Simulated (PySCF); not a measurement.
# From one method to the next for SrSe⁺

Starting from one script, swap the method and compare what comes out for SrSe⁺.

Method: each script names its method and basis; program: PySCF 2.14.0.

3 further runs of the same task are left out: 1 for a known fault of the program, 2 that didn't finish.

## (1) Where the work starts

SrSe⁺: 2 atoms, charge 1, spin multiplicity 2.

Bond lengths: Sr1–Se2 2.720 Å.

## (2) Base script

Contents of input.py:

```python
from pyscf import gto, scf
from pyscf.prop.polarizability import uhf as pol

mol = gto.M(
    atom='Sr 0 0 0; Se 0 0 2.72',
    basis='sbkjc',
    ecp={'Sr': 'sbkjc', 'Se': 'sbkjc'},
    charge=1,
    spin=1,
    verbose=4,
)
mf = scf.UHF(mol)
mf.kernel()
print('polarizability (a.u.)')
print(pol.Polarizability(mf).polarizability().round(4))
mf.dip_moment()
print('orbital energies (hartree):', [e[max(0, n-3):n+3].round(4) for e, n in zip(mf.mo_energy, mol.nelec)])
```

On the command line:

```console
> OMP_NUM_THREADS=1 python input.py
```

The program printed:

```text
PySCF version 2.14.0

[INPUT] verbose = 4
[INPUT] num. atoms = 2
[INPUT] num. electrons = 7
[INPUT] charge = 1
[INPUT] spin (= nelec alpha-beta = 2S) = 1
[INPUT] symmetry False subgroup None
[INPUT] Mole.unit = angstrom
[INPUT] Symbol           X                Y                Z      unit          X                Y                Z       unit  Magmom
[INPUT]  1 Sr     0.000000000000   0.000000000000   0.000000000000 AA    0.000000000000   0.000000000000   0.000000000000 Bohr   0.0
[INPUT]  2 Se     0.000000000000   0.000000000000   2.720000000000 AA    0.000000000000   0.000000000000   5.140055058817 Bohr   0.0

nuclear repulsion = 2.33460534229412
number of shells = 8
number of NR pGTOs = 36
number of NR cGTOs = 16
basis = sbkjc
ecp = {'Sr': 'sbkjc', 'Se': 'sbkjc'}

******** <class 'pyscf.scf.uhf.UHF'> ********
method = UHF
initial guess = minao
damping factor = 0
level_shift factor = 0
DIIS = <class 'pyscf.scf.diis.CDIIS'>
diis_start_cycle = 1
diis_space = 8
diis_damp = 0
SCF conv_tol = 1e-09
SCF conv_tol_grad = None
SCF max_cycles = 50
direct_scf = True
direct_scf_tol = 1e-13
number electrons alpha = 4  beta = 3
Set gradient conv threshold to 3.16228e-05
init E= -9.31138294836622
[... the frontier-level lines of each cycle are left out ...]

cycle= 1 E= -9.48925185249001  delta_E= -0.178  |g|= 0.0855  |ddm|= 1.69
cycle= 2 E= -9.50385618899024  delta_E= -0.0146  |g|= 0.0316  |ddm|= 0.241
cycle= 3 E= -9.50541461391693  delta_E= -0.00156  |g|= 0.0102  |ddm|= 0.0747
cycle= 4 E= -9.50590142229893  delta_E= -0.000487  |g|= 0.00486  |ddm|= 0.0462
cycle= 5 E= -9.50607000696667  delta_E= -0.000169  |g|= 0.0026  |ddm|= 0.036
cycle= 6 E= -9.50614362965657  delta_E= -7.36e-05  |g|= 0.00171  |ddm|= 0.026
cycle= 7 E= -9.50619586185694  delta_E= -5.22e-05  |g|= 0.000434  |ddm|= 0.0379
cycle= 8 E= -9.50619846323329  delta_E= -2.6e-06  |g|= 8.37e-05  |ddm|= 0.00914
cycle= 9 E= -9.50619850913067  delta_E= -4.59e-08  |g|= 2.64e-05  |ddm|= 0.00109
cycle= 10 E= -9.50619851073896  delta_E= -1.61e-09  |g|= 6.27e-06  |ddm|= 0.000114
cycle= 11 E= -9.5061985108569  delta_E= -1.18e-10  |g|= 2.2e-06  |ddm|= 3.25e-05
Extra cycle  E= -9.50619851087033  delta_E= -1.34e-11  |g|= 1.12e-06  |ddm|= 6.66e-06
converged SCF energy = -9.50619851087033  <S^2> = 0.78378253  2S+1 = 2.0335019
polarizability (a.u.)
Isotropic polarizability 61.9457576055
Polarizability anisotropy 102.78223922
[[ 23.3886  -2.6255  -0.    ]
 [ -2.6255  32.1692   0.    ]
 [ -0.       0.     130.2795]]

WARN: System has nonzero charge 1; the dipole moment is origin-dependent.
Location of origin: [0. 0. 0.]

Dipole moment(X, Y, Z, Debye): -0.00000, -0.00000, -9.27879
orbital energies (hartree): [array([-0.5168, -0.4893, -0.4664, -0.2029, -0.1157, -0.1119]), array([-0.9097, -0.4346, -0.4336, -0.2034, -0.1412, -0.1139])]
```

Run time: 1.5 s. Hardware: 1 thread of Arm Neoverse N1, shared host; peak memory 0.11 GiB.

In short: E(SCF) = -9.506199 Eh, 11 cycles, ⟨S²⟩ = 0.784, α(xx, yy, zz) = 23.4, 32.2, 130.3 bohr³.

The bond length is a typed value, not an optimised one. The dipole of an ion depends on the origin.

## (3) Frequency run

Edit 1 changes step after the SCF: polarizability → frequency.

Contents of input.py:

```python
from pyscf import gto, scf
from pyscf.hessian import thermo

mol = gto.M(
    atom='Sr 0 0 0; Se 0 0 2.72',
    basis='sbkjc',
    ecp={'Sr': 'sbkjc', 'Se': 'sbkjc'},
    charge=1,
    spin=1,
    verbose=4,
)
mf = scf.UHF(mol)
mf.kernel()
hess = mf.Hessian().kernel()
print('wavenumber (cm^-1) =', thermo.harmonic_analysis(mol, hess)['freq_wavenumber'].round(1))
mf.dip_moment()
print('orbital energies (hartree):', [e[max(0, n-3):n+3].round(4) for e, n in zip(mf.mo_energy, mol.nelec)])
```

On the command line:

```console
> OMP_NUM_THREADS=1 python input.py
```

The program printed:

```text
[... 36 set-up lines left out, the same as in an earlier log ...]
init E= -9.31138294836622
[... the frontier-level lines of each cycle are left out ...]

cycle= 1 E= -9.48925185249001  delta_E= -0.178  |g|= 0.0855  |ddm|= 1.69
cycle= 2 E= -9.50385618899024  delta_E= -0.0146  |g|= 0.0316  |ddm|= 0.241
cycle= 3 E= -9.50541461391693  delta_E= -0.00156  |g|= 0.0102  |ddm|= 0.0747
cycle= 4 E= -9.50590142229893  delta_E= -0.000487  |g|= 0.00486  |ddm|= 0.0462
cycle= 5 E= -9.50607000696667  delta_E= -0.000169  |g|= 0.0026  |ddm|= 0.036
cycle= 6 E= -9.50614362965657  delta_E= -7.36e-05  |g|= 0.00171  |ddm|= 0.026
cycle= 7 E= -9.50619586185694  delta_E= -5.22e-05  |g|= 0.000434  |ddm|= 0.0379
cycle= 8 E= -9.50619846323329  delta_E= -2.6e-06  |g|= 8.37e-05  |ddm|= 0.00914
cycle= 9 E= -9.50619850913067  delta_E= -4.59e-08  |g|= 2.64e-05  |ddm|= 0.00109
cycle= 10 E= -9.50619851073896  delta_E= -1.61e-09  |g|= 6.27e-06  |ddm|= 0.000114
cycle= 11 E= -9.5061985108569  delta_E= -1.18e-10  |g|= 2.2e-06  |ddm|= 3.25e-05
Extra cycle  E= -9.50619851087033  delta_E= -1.34e-11  |g|= 1.12e-06  |ddm|= 6.66e-06
converged SCF energy = -9.50619851087033  <S^2> = 0.78378253  2S+1 = 2.0335019
wavenumber (cm^-1) = [268.1]

WARN: System has nonzero charge 1; the dipole moment is origin-dependent.
Location of origin: [0. 0. 0.]

Dipole moment(X, Y, Z, Debye): -0.00000, -0.00000, -9.27879
orbital energies (hartree): [array([-0.5168, -0.4893, -0.4664, -0.2029, -0.1157, -0.1119]), array([-0.9097, -0.4346, -0.4336, -0.2034, -0.1412, -0.1139])]
```

Run time: 3.1 s. Hardware: 1 thread of Arm Neoverse N1, shared host.

This run: E(SCF) = -9.506199 Eh (no change), 11 cycles, ⟨S²⟩ = 0.784, wavenumbers 268 cm⁻¹.

The bond length is a typed value, not an optimised one, so the wavenumber is not that of the minimum.

(Continued in part 2 of 3.)
